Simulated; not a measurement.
# ZrNbO3: from a guess to a relaxed structure, part 2 of 2

The task: take a trial cell of ZrNbO3 to zero force and stress.

DFT PBE, scalar-relativistic, plane waves, PAW. Earlier steps stand in the parts before.

**4. Final relaxation**

The end of the coarse run is made exact in the group found at a tolerance of 0.06 Å and reduced to its primitive cell.

Contents of input.yaml:

```yaml
crystal:
  lattice:
    - [4.209811846, 0.0, 0.0]
    - [-2.104905923, 3.6458040038, 0.0]
    - [0.0, 0.0, 6.3482089776]
  atoms:
    - { symbol: Zr, position: [0.0, 0.0, 0.0] }
    - { symbol: Nb, position: [0.0, 0.0, 0.5] }
    - { symbol: O, position: [0.5, 0.0, 0.0] }
    - { symbol: O, position: [0.0, 0.5, 0.0] }
    - { symbol: O, position: [0.5, 0.5, 0.0] }
basis:
  ecutwfc: 420
kpoints:
  mp_grid: { grid: [12, 12, 6] }
hamiltonian:
  xc: pbe
scf:
  occupations: { method: gaussian, width: 0.1 }
output:
  forces: true
  stress: true
  eigenvalues: true
  write_density: true
  write_potential: true
  elf: true
  volumetric_format: npy
relax:
  adjacent_minimum: "off"
  f_tol: 0.01
  max_steps: 80
  cell: { stress_tol: 0.05 }
```

On the command line:

```bash
$ dft run input.yaml --threads 1 --pin off --max-ram 2048MiB --backend cpu --events-out ev --progress --plain --runs-dir out
```

The log of the run, shortened:

```text
Warning: RAYON_NUM_THREADS=1 ignored (pool sized by the plan → 1); use --threads N
[...]
Pseudopotentials: kind: paw
Pseudopotential: Zr, paw, valence charge 12, recommended cutoff 420 eV (normal), Zr.paw
Pseudopotential: Nb, paw, valence charge 13, recommended cutoff 420 eV (normal), Nb.paw
Pseudopotential: O, paw, valence charge 6, recommended cutoff 420 eV (normal), O.paw
Functional definition: PBE
[...]
Crystal: 5 atoms, lattice volume = 97.433 Å³
Basis set: ecut = 420 eV, 1899 PW (Γ), exchange–correlation on 60×60×90 points (8 copies of the dense FFT grid, shifted against one another)
Bands: 27, of which v1, the nominal top of the filled ones, is band 22 counted from 1 (21 counted from 0)
Symmetry: 24 space group operations
Space group: P6/mmm (ITA 191), of the structure as read, at distance tolerance 4.6e-5 Å
k-points: 76 of 864
[...]
  atom   5  O      0.00000000    -0.00000000     0.00000000
[...]
--- Stress (GPa, compression-positive) ---
       -0.032951       0.000000       0.000000
        0.000000      -0.032951       0.000000
        0.000000       0.000000      -0.017092
  P = ⅓ Tr σ = -0.0277 GPa (-0.277 kbar)
--- Band table (eV; the first three rows and the last of 76) ---
[... band rows left out ...]
[...]
--- Relaxed structure (2 steps of the walk, 2 accepted, 1 SCFs on fresh bases) ---
  F+E_penalty+E_count = -10430.02060569 eV   max|allowed force component| = 4.628e-30 eV/Å   (the final SCF, on the basis selected at the relaxed cell)
  cell:  # Å, volume = 97.2255 Å³
    - [4.207410837113607, 0.0, 0.0]
    - [-2.1037054185568036, 3.643724669098335, 0.0]
    - [0.0, 0.0, 6.34190458301489]
  atoms:
    - { symbol: Zr, position: [-5.733212961868079e-37, 3.783107110336653e-37, 0.0] }
    - { symbol: Nb, position: [2.4156752032781213e-37, -8.511990998257468e-37, 0.5] }
    - { symbol: O, position: [0.5, 1.117736191690375e-37, 0.0] }
    - { symbol: O, position: [0.0, 0.5, 0.0] }
    - { symbol: O, position: [0.5, 0.5, 0.0] }
```

Wall time 48 s (1 thread of Intel Xeon Platinum 8488C (Sapphire Rapids), shared host); peak memory 0.55 GiB.

The steps of the relaxation:

| step | E - E(step 1) (eV/cell) | largest force component (eV/Å) | pressure (GPa) | volume (Å³) |
| --- | --- | --- | --- | --- |
| 1 | 0.0000 | 0.0000 | -0.20 | 97.43 |
| 2 | -0.0006 | 0.0000 | -0.02 | 97.23 |
| 3 | -0.0002 | 0.0000 | -0.03 | 97.23 |

Step 1 is the start. Step 3 repeats the geometry before it on a plane-wave basis chosen anew for that cell, so its energy need not be comparable with the rows above.

|  | before | after | change |
| --- | --- | --- | --- |
| a (Å) | 4.210 | 4.207 | -0.1 % |
| b (Å) | 4.210 | 4.207 | -0.1 % |
| c (Å) | 6.348 | 6.342 | -0.1 % |
| volume (Å³/atom) | 19.49 | 19.45 | -0.2 % |
| shortest distance (Å) | 2.105 | 2.104 | -0.1 % |
| space group (0.01 Å) | P6/mmm | P6/mmm | same |

Forces and stress were held to the start's 24 operations: a distortion of lower symmetry was not tested.

Density in a lattice plane of the grid's cell (edges 4.21 and 6.34 Å, at 0.000 of the third edge), which holds Zr and Nb and O.

Ten even steps from '0' (0.03 e/Å³) to '9' (7.70 e/Å³):
```
4531002575200135
3310000121000013
1000000000000000
0000000000000000
0000000000000000
0000000000000000
1100000000000001
4310000000000013
6641000000000146
5652000000000256
6641000000000146
4310000000000013
1100000000000001
0000000000000000
0000000000000000
0000000000000000
1000000000000000
3310000121000013
4531002575200135
3442013898310244
```
Columns run along the first of these edges and rows up along the second, over one cell in 16 and 20 even steps from the bottom left corner. Atoms in the plane (fractional): Zr at (1.00, 0.00), Nb at (0.00, 0.50), O at (0.50, 0.00).

ELF in the same plane.

Ten even steps from ' ' (0.00) to '@' (0.85):
```
++##@@**::##@@@@##@@@@##::**@@##
@@@@##--..++@@@@@@@@@@++..--##@@
**++--..  ::**##%%##**::  ..--++
==--::......::------::......::--
####**==::..          ..::==**##
##**++--....          ....--++**
%%##==..  ......::......  ..==##
@@%%**::....::------::....::**%%
**##%%**--::::==++==::::--**%%##
  ==@@%%==::--==++==--::==%%@@==
**##%%**--::::==++==::::--**%%##
@@%%**::....::------::....::**%%
%%##==..  ......::......  ..==##
##**++--....          ....--++**
####**==::..          ..::==**##
==--::......::------::......::--
**++--..  ::**##%%##**::  ..--++
@@@@##--..++@@@@@@@@@@++..--##@@
++##@@**::##@@@@##@@@@##::**@@##
  ==@@##--##@@##--##@@##--##@@==
```
Columns run along the first of these edges and rows up along the second, over one cell in 16 and 20 even steps from the bottom left corner. Atoms in the plane (fractional): Zr at (1.00, 0.00), Nb at (0.00, 0.50), O at (0.50, 0.00).

Both are smooth fields of the valence electrons: close to the nuclei they are not physical.

Maxima of ELF outside the ion cores: 0.87 beside O, off the lines to its neighbours, 0.6 Å from O; 0.86 in the shell around O, 0.6 Å from O; 0.69 on the Nb–Zr line, 1.4 Å from Nb.

**5. Outcome**

This closing draws on all 2 parts. Changes of volume or cell count from the first structure of part 1.

| quantity | value |
| --- | --- |
| symmetry at the end (tolerance 0.05 Å) | space group P6/mmm (No. 191) |
| conventional cell | a = 4.207 Å, b = 4.207 Å, c = 6.342 Å, α = 90.00°, β = 90.00°, γ = 120.00° |
| volume | 19.45 Å³/atom |
| energy over the elements (uncorrected; H, N, O, F and Cl as molecules) | +0.21 eV/atom |
| gap on the mesh | none (metal) |

**Reading.** The space group P6/mmm (No. 191) is kept, and the volume per atom grows by 46.0 % from the first guess. With a positive formation energy it can't be a ground state. No finished test with a distortion of lower symmetry is shown, so the end may be a saddle point. Spin polarisation is off in the runs that give these values; a magnetic solution could lie lower.
